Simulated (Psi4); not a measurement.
# SiH2O2F2 (SMILES O[Si](O)(F)F), step by step

Aim: a series of 15 runs (PBE0-D4/def2-SVP, UPBE0-D4/def2-SVP) of F2H2O2Si and its partners. 

The calculation is run with Psi4 1.11.

### 1 Starting point

The species is SiH2O2F2 (7 atoms), meant as a singlet with charge 0. As SMILES, `O[Si](O)(F)F`. Geometry: relaxed at PBE0-D4/def2-TZVP. This is one conformer, not always the lowest.

Bond lengths: O1–Si2 1.609 Å, Si2–O3 1.609 Å, Si2–F4 1.583 Å, Si2–F5 1.583 Å, O1–H6 0.957 Å, O3–H7 0.957 Å. Angles: O1–Si2–O3 107.3°, O1–Si2–F4 112.2°, O1–Si2–F5 110.1°, O3–Si2–F4 110.1°, O3–Si2–F5 112.2°, F4–Si2–F5 104.9°, Si2–O1–H6 118.9°, Si2–O3–H7 118.9°.

### 2 The energy at PBE0-D4/def2-SVP (density fitting) (run 1)

calc.in

```
memory 1.6 GB

molecule {
  O     -1.123000     0.443800     0.890500
  Si    -0.011100    -0.018100    -0.177300
  O      1.321200    -0.386600     0.646700
  F     -0.483500    -1.262700    -1.033600
  F      0.238000     1.131800    -1.236100
  H     -1.829300     1.022300     0.602200
  H      1.948900    -0.998500     0.262000
  units angstrom
  symmetry c1
}

set {
  basis def2-SVP
}

e, wfn = energy("pbe0-d4", return_wfn=True)
```

Run with:

```bash
$ psi4 calc.in calc.out -n 1
```

calc.out, shortened:

```text
[...]
  Running in c1 symmetry.
[...]
  Nuclear repulsion =  270.470000707396764
[...]
  Multiplicity = 1
[...]
  Nalpha       = 25
  Nbeta        = 25
[...]
    Number of basis functions: 84
[...]
   @DF-RKS iter   1:  -639.93486305319198   -2.92614e-01   1.06874e-02 ADIIS/DIIS
[...]
   @DF-RKS iter   7:  -640.21830180672566   -1.83335e-07   8.44485e-07 DIIS
[...]
    Orbital Energies [Eh]
    ---------------------
    Doubly Occupied:
       1A    -66.351866     2A    -24.770330     3A    -24.770259
       4A    -19.231364     5A    -19.231327     6A     -5.429690
       7A     -3.768900     8A     -3.768772     9A     -3.767034
      10A     -1.220657    11A     -1.197162    12A     -1.052095
      13A     -1.034212    14A     -0.626215    15A     -0.551310
      16A     -0.544295    17A     -0.515591    18A     -0.479885
      19A     -0.472762    20A     -0.453877    21A     -0.438138
      22A     -0.402603    23A     -0.389347    24A     -0.370909
      25A     -0.363178
[...]
  @DF-RKS Final Energy:  -640.21830180672566
   => Energetics <=
    Nuclear Repulsion Energy =            270.4700007073967640
    One-Electron Energy =               -1426.9172310847561675
    Two-Electron Energy =                 561.3200528049823106
    DFT Exchange-Correlation Energy =     -45.0872212931575689
    Empirical Dispersion Energy =          -0.0039029411910926
    VV10 Nonlocal Energy =                  0.0000000000000000
    Total Energy =                       -640.2183018067256626
[...]
 Multipole Moments:
 ------------------------------------------------------------------------------------
     Multipole            Electronic (a.u.)      Nuclear  (a.u.)        Total (a.u.)
 ------------------------------------------------------------------------------------
 L = 1.  Multiply by 2.5417464519 to convert [e a0] to [Debye]
 Dipole X            :         -0.3582623            0.3447560           -0.0135063
 Dipole Y            :         -0.1518370            0.1460807           -0.0057563
 Dipole Z            :         -3.0757459            2.9592576           -0.1164884
 Magnitude           :                                                    0.1174099
[...]
```

Run time: 4.8 s. Hardware: 1 thread of Intel Xeon 6975P-C (Granite Rapids), shared host; peak memory 0.52 GiB.

### 3 The distorted shape: a single-point energy at PBE0-D4/def2-SVP (density fitting) (run 2)

f2h2o2si.sdf

```

     RDKit          3D

  7  6  0  0  0  0  0  0  0  0999 V2000
   -1.0288    0.3520    0.8328 O   0  0  0  0  0  0  0  0  0  0  0  0
    0.0831   -0.1099   -0.2350 Si  0  0  0  0  0  4  0  0  0  0  0  0
    1.4154   -0.4784    0.5890 O   0  0  0  0  0  0  0  0  0  0  0  0
   -0.3893   -1.3545   -1.0913 F   0  0  0  0  0  0  0  0  0  0  0  0
    0.3322    1.0400   -1.2938 F   0  0  0  0  0  0  0  0  0  0  0  0
   -1.7351    0.9305    0.5445 H   0  0  0  0  0  0  0  0  0  0  0  0
    1.9489   -0.9985    0.2620 H   0  0  0  0  0  0  0  0  0  0  0  0
  2  1  1  0
  3  2  1  0
  4  2  1  0
  5  2  1  0
  6  1  1  0
  7  3  1  0
M  END
$$$$
```

job.py

```python
import psi4
from rdkit import Chem

psi4.set_memory(1600000000)
psi4.set_num_threads(1)
psi4.set_output_file('run.log', False)

rd = Chem.SDMolSupplier('f2h2o2si.sdf', removeHs=False, sanitize=False)[0]
xyz = rd.GetConformer().GetPositions()
atoms = '\n'.join(f'{a.GetSymbol()} {x:.4f} {y:.4f} {z:.4f}' for a, (x, y, z) in zip(rd.GetAtoms(), xyz))
geom = psi4.geometry('0 1\n' + atoms + '\nsymmetry c1')

e = psi4.energy("pbe0-d4/def2-SVP", molecule=geom)
print(f'total energy {e:.8f} hartree = {e * 27.211386:.5f} eV')
```

Run with:

```bash
$ python job.py
```

run.log, shortened:

```text
[...]
  Running in c1 symmetry.
[...]
  Nuclear repulsion =  271.544451264672830
[...]
  Multiplicity = 1
[...]
  Nalpha       = 25
  Nbeta        = 25
[...]
    Number of basis functions: 84
[...]
   @DF-RKS iter   1:  -639.89358794807413   -2.11594e-01   1.09499e-02 ADIIS/DIIS
[...]
   @DF-RKS iter   8:  -640.18739146666894   -5.10853e-08   7.92888e-07 DIIS
[...]
    Orbital Energies [Eh]
    ---------------------
    Doubly Occupied:
       1A    -66.354968     2A    -24.772709     3A    -24.772540
       4A    -19.232911     5A    -19.221876     6A     -5.432775
       7A     -3.771995     8A     -3.771811     9A     -3.770166
      10A     -1.223076    11A     -1.199406    12A     -1.085144
      13A     -1.043416    14A     -0.644830    15A     -0.560494
      16A     -0.551634    17A     -0.518299    18A     -0.482583
      19A     -0.475098    20A     -0.456188    21A     -0.440458
      22A     -0.407596    23A     -0.393372    24A     -0.376398
      25A     -0.367097
[...]
  @DF-RKS Final Energy:  -640.18739146666894
   => Energetics <=
    Nuclear Repulsion Energy =            271.5444512646728299
    One-Electron Energy =               -1428.7141859530934198
    Two-Electron Energy =                 562.1313967880147402
    DFT Exchange-Correlation Energy =     -45.1451389776102445
    Empirical Dispersion Energy =          -0.0039145886527446
    VV10 Nonlocal Energy =                  0.0000000000000000
    Total Energy =                       -640.1873914666689416
[...]
 Multipole Moments:
 ------------------------------------------------------------------------------------
     Multipole            Electronic (a.u.)      Nuclear  (a.u.)        Total (a.u.)
 ------------------------------------------------------------------------------------
 L = 1.  Multiply by 2.5417464519 to convert [e a0] to [Debye]
 Dipole X            :         -0.3433710            0.2564650           -0.0869060
 Dipole Y            :         -0.1806227            0.2321222            0.0514995
 Dipole Z            :         -3.1114983            3.0133381           -0.0981602
 Magnitude           :                                                    0.1408555
[...]
```

On the terminal:

```text
total energy -640.18739147 hartree = -17420.38622 eV
```

Run time: 5.4 s. Hardware: 1 thread of Intel Xeon 6975P-C (Granite Rapids), shared host; peak memory 0.55 GiB.

Runs 3 to 13 aren't shown in full; the table further down has their settings and results.

### 4 SiHO2F2: a single-point energy at UPBE0-D4/def2-SVP (density fitting) (run 14)

f2ho2si.inp

```
memory 1600 MB

molecule {
  0 2
  O     -1.123000     0.443800     0.890500
  Si    -0.011100    -0.018100    -0.177300
  O      1.321200    -0.386600     0.646700
  F     -0.483500    -1.262700    -1.033600
  F      0.238000     1.131800    -1.236100
  H     -1.829300     1.022300     0.602200
  units angstrom
  symmetry c1
}

set globals {
  basis     def2-SVP
  reference uks
}

e_tot, wfn = energy("pbe0-d4", return_wfn=True)
```

Run with:

```bash
$ psi4 f2ho2si.inp f2ho2si.out -n 1
```

f2ho2si.out, shortened:

```text
[...]
  Running in c1 symmetry.
[...]
  Nuclear repulsion =  258.134805178478643
[...]
  Multiplicity = 2
[...]
  Nalpha       = 25
  Nbeta        = 24
[...]
    Number of basis functions: 79
[...]
   @DF-UKS iter   1:  -639.32466370876944   -4.71462e-01   9.24297e-03 ADIIS/DIIS
[...]
   @DF-UKS iter  21:  -639.51622272453915   -2.32470e-08   2.49747e-07 DIIS
[...]
   @S^2 Observed:                7.522252646E-01
[...]
    Orbital Energies [Eh]
    ---------------------
    Alpha Occupied:
       1A    -66.366249     2A    -24.788356     3A    -24.783013
       4A    -19.298653     5A    -19.252684     6A     -5.446443
       7A     -3.785334     8A     -3.785049     9A     -3.784072
      10A     -1.235537    11A     -1.211488    12A     -1.070986
      13A     -1.046045    14A     -0.621067    15A     -0.568530
      16A     -0.533855    17A     -0.507970    18A     -0.488522
      19A     -0.476751    20A     -0.465864    21A     -0.450217
      22A     -0.448501    23A     -0.414158    24A     -0.396296
      25A     -0.386785
    Alpha Virtual:
[...]
  @DF-UKS Final Energy:  -639.51622272453915
   => Energetics <=
    Nuclear Repulsion Energy =            258.1348051784786435
    One-Electron Energy =               -1400.9099113357333408
    Two-Electron Energy =                 548.0013380251316448
    DFT Exchange-Correlation Energy =     -44.7389872291556685
    Empirical Dispersion Energy =          -0.0034673632604836
    VV10 Nonlocal Energy =                  0.0000000000000000
    Total Energy =                       -639.5162227245391477
[...]
 Multipole Moments:
 ------------------------------------------------------------------------------------
     Multipole            Electronic (a.u.)      Nuclear  (a.u.)        Total (a.u.)
 ------------------------------------------------------------------------------------
 L = 1.  Multiply by 2.5417464519 to convert [e a0] to [Debye]
 Dipole X            :          0.8483944           -1.5164401           -0.6680458
 Dipole Y            :         -0.6165910            1.0720210            0.4554299
 Dipole Z            :         -2.4581461            2.4969526            0.0388065
 Magnitude           :                                                    0.8094489
[...]
```

It took 9 s on 1 thread of Intel Xeon 6975P-C (Granite Rapids), shared host; peak memory 0.47 GiB.

[end of part 1 of 2]
